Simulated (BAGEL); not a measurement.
**GaH2ClO2 (SMILES [OH][Ga]([OH])[Cl]): PBE0/6-31G(d) (density fitting with qzvpp-jkfit, spherical functions)**

Aim: the energy change on altering one bond length of GaH2ClO2 at PBE0/6-31G* (density fitting with qzvpp-jkfit, spherical functions), from 2 runs. 

Program for the calculation: BAGEL 1.2.2.

## 1. The structure to begin with

GaH2ClO2: 6 atoms, total charge 0, spin state singlet. SMILES: `[OH][Ga]([OH])[Cl]`. Geometry: relaxed at PBE0-D4/def2-TZVP. This is one conformer, not always the lowest.

Bond lengths: O1–Ga2 1.772 Å, Ga2–O3 1.766 Å, Ga2–Cl4 2.121 Å, O1–H5 0.960 Å, O3–H6 0.961 Å. Angles: O1–Ga2–O3 119.7°, O1–Ga2–Cl4 121.3°, O3–Ga2–Cl4 119.0°, Ga2–O1–H5 113.7°, Ga2–O3–H6 112.5°.

## 2. A single-point energy at PBE0/6-31G(d) (density fitting with qzvpp-jkfit, spherical functions)

Contents of dft.json:

```json
{ "bagel" : [

{
  "title" : "molecule",
  "basis" : "6-31gs.json",
  "df_basis" : "qzvpp-jkfit",
  "angstrom" : "true",
  "geometry" : [
    { "atom" : "O", "xyz" : [      -0.318900,       1.428400,      -0.310500 ] },
    { "atom" : "Ga", "xyz" : [      -0.083500,      -0.317000,      -0.112700 ] },
    { "atom" : "O", "xyz" : [       1.066000,      -0.913800,       1.087500 ] },
    { "atom" : "Cl", "xyz" : [      -1.158500,      -1.714500,      -1.292500 ] },
    { "atom" : "H", "xyz" : [      -0.962300,       1.656200,      -0.985700 ] },
    { "atom" : "H", "xyz" : [       1.499300,      -0.203200,       1.567700 ] }
  ]
},

{
  "title" : "ks",
  "xc_func" : "pbe0"
},

{
  "title" : "print",
  "file" : "orbitals.molden",
  "orbitals" : "true"
}

]}
```

The basis set 6-31G* is read from a file made from the Basis Set Exchange's data (not shown).

On the command line:

```bash
$ BAGEL_NUM_THREADS=1 BAGEL dft.json > dft.out
```

The log of the run:

```text
* using 1 threads per process

  ===============================================================
  ===============================================================

  *** Geometry ***

  { "atom" : "O", "xyz" : [     -0.602634,      2.699285,     -0.586760 ] },
  { "atom" : "Ga", "xyz" : [     -0.157792,     -0.599043,     -0.212972 ] },
  { "atom" : "O", "xyz" : [      2.014448,     -1.726832,      2.055077 ] },
  { "atom" : "Cl", "xyz" : [     -2.189248,     -3.239935,     -2.442471 ] },
  { "atom" : "H", "xyz" : [     -1.818483,      3.129764,     -1.862703 ] },
  { "atom" : "H", "xyz" : [      2.833266,     -0.383992,      2.962524 ] },

  Number of auxiliary basis functions:      584

  Since a DF basis is specified, we compute 2- and 3-index integrals:
    o Being stored without compression. Storage requirement is 0.031 GB

  Number of basis functions:       82
  Number of electrons      :       66

    * METHOD: MOLECULE                             0.28

  *** Kohn-Sham DFT ***

    * Removing 9974 points whose weight is below 1.00e-10
    * Grid points: 79462

  === Nuclear Repulsion ===
   363.8838082747

       - DIIS with orbital gradients will be used.

  === KS iteration (pbe0 / 6-31gs.json) ===
      0      -2450.42243852          0.12719740           0.36
      1      -2296.67893410          0.21356192           0.39
      2      -2434.36213886          0.09902346           0.37
      3      -2462.13103545          0.17589541           0.34
      4      -2465.76726431          0.16653409           0.34
      5      -2465.39466719          0.16363545           0.34
      6      -2465.98414365          0.16529759           0.34
      7      -2466.09501950          0.16334077           0.34
      8      -2451.67750858          0.15920136           0.35
      9      -2534.49160214          0.06113131           0.34
     10      -2535.36641360          0.04373564           0.37
     11      -2535.79299667          0.02241714           0.37
     12      -2535.88011617          0.01321638           0.35
     13      -2535.93752866          0.00117174           0.34
     14      -2535.93808181          0.00043721           0.34
     15      -2535.93813744          0.00023727           0.34
     16      -2535.93816578          0.00001016           0.35
     17      -2535.93816579          0.00001005           0.35
     18      -2535.93816584          0.00000172           0.34
     19      -2535.93816584          0.00000112           0.34
     20      -2535.93816584          0.00000025           0.34
     21      -2535.93816584          0.00000009           0.35
     22      -2535.93816584          0.00000003           0.34
     23      -2535.93816584          0.00000002           0.34
     24      -2535.93816584          0.00000001           0.36
    * SCF iteration converged.

    * Permanent dipole moment:
           (    0.037015,    -0.729829,     0.017966) a.u.

    * METHOD: KS                                   9.08

    * METHOD: PRINT                                0.01

  ===============================================================
```

It took 9.9 s on 1 thread of Intel Xeon 6975P-C (Granite Rapids), shared host; peak memory 0.38 GiB.

## 3. The distorted shape

Contents of input.json:

```json
{ "bagel": [

{
  "title": "molecule",
  "basis": "6-31gs.json",
  "df_basis": "qzvpp-jkfit",
  "angstrom": true,
  "geometry": [
    { "atom": "O", "xyz": [      -0.389526,       1.952062,      -0.369845 ] },
    { "atom": "Ga", "xyz": [      -0.083500,      -0.317000,      -0.112700 ] },
    { "atom": "O", "xyz": [       1.066000,      -0.913800,       1.087500 ] },
    { "atom": "Cl", "xyz": [      -1.158500,      -1.714500,      -1.292500 ] },
    { "atom": "H", "xyz": [      -1.032926,       2.179862,      -1.045045 ] },
    { "atom": "H", "xyz": [       1.499300,      -0.203200,       1.567700 ] }
  ]
},

{
  "title": "ks",
  "xc_func": "pbe0"
},

{
  "title": "print",
  "file": "orbitals.molden",
  "orbitals": true
}

]}
```

The basis set 6-31G* is read from a file made from the Basis Set Exchange's data (not shown).

On the command line:

```bash
$ BAGEL_NUM_THREADS=1 BAGEL input.json > input.out
```

The log of the run:

```text
* using 1 threads per process

  ===============================================================
  ===============================================================

  *** Geometry ***

  { "atom" : "O", "xyz" : [     -0.736097,      3.688863,     -0.698906 ] },
  { "atom" : "Ga", "xyz" : [     -0.157792,     -0.599043,     -0.212972 ] },
  { "atom" : "O", "xyz" : [      2.014448,     -1.726832,      2.055077 ] },
  { "atom" : "Cl", "xyz" : [     -2.189248,     -3.239935,     -2.442471 ] },
  { "atom" : "H", "xyz" : [     -1.951947,      4.119342,     -1.974849 ] },
  { "atom" : "H", "xyz" : [      2.833266,     -0.383992,      2.962524 ] },

  Number of auxiliary basis functions:      584

  Since a DF basis is specified, we compute 2- and 3-index integrals:
    o Being stored without compression. Storage requirement is 0.031 GB

  Number of basis functions:       82
  Number of electrons      :       66

    * METHOD: MOLECULE                             0.28

  *** Kohn-Sham DFT ***

    * Removing 9363 points whose weight is below 1.00e-10
    * Grid points: 80073

  === Nuclear Repulsion ===
   340.9319283456

       - DIIS with orbital gradients will be used.

  === KS iteration (pbe0 / 6-31gs.json) ===
      0      -2441.61560359          0.12176128           0.38
      1      -2223.08839867          0.18917337           0.39
      2      -2436.28678708          0.11263034           0.35
      3      -2465.82346055          0.17942127           0.34
      4      -2524.82164528          0.08296604           0.35
      5      -2472.13648603          0.15104950           0.35
      6      -2473.46130167          0.14209351           0.34
      7      -2473.93385480          0.14131766           0.34
      8      -2477.32216694          0.18124900           0.34
      9      -2524.44320530          0.09124347           0.34
[... 22 lines of this table left out ...]
     32      -2535.87783630          0.00000011           0.34
     33      -2535.87783630          0.00000003           0.35
     34      -2535.87783630          0.00000002           0.34
     35      -2535.87783630          0.00000001           0.36
    * SCF iteration converged.

    * Permanent dipole moment:
           (   -0.079615,    -0.093459,    -0.086838) a.u.

    * METHOD: KS                                  12.97

    * METHOD: PRINT                                0.01

  ===============================================================
```

Wall time 14 s (1 thread of Intel Xeon 6975P-C (Granite Rapids), shared host); peak memory 0.38 GiB.

## 4. What came out

At PBE0/6-31G* (density fitting with qzvpp-jkfit, spherical functions):

| quantity | value |
| --- | --- |
| first shape: total energy | -2535.93817 Eh |
| first shape: dipole moment | 1.86 D |
| first shape: HOMO energy | -9.02 eV |
| first shape: LUMO energy | -1.28 eV |
| first shape: HOMO–LUMO gap | 7.74 eV |
| distorted shape: total energy | -2535.87784 Eh |
| distorted shape: dipole moment | 0.38 D |
| distorted shape: HOMO energy | -7.67 eV |
| distorted shape: LUMO energy | -2.62 eV |
| distorted shape: HOMO–LUMO gap | 5.06 eV |
| energy change with the O1–Ga2 bond stretched from 1.772 to 2.304 Å | 1.642 eV |

In words: With the O1–Ga2 bond stretched from 1.772 to 2.304 Å the energy rises by 1.64 eV (38 kcal/mol). The first shape isn't relaxed at this level, so the change isn't measured from a minimum.
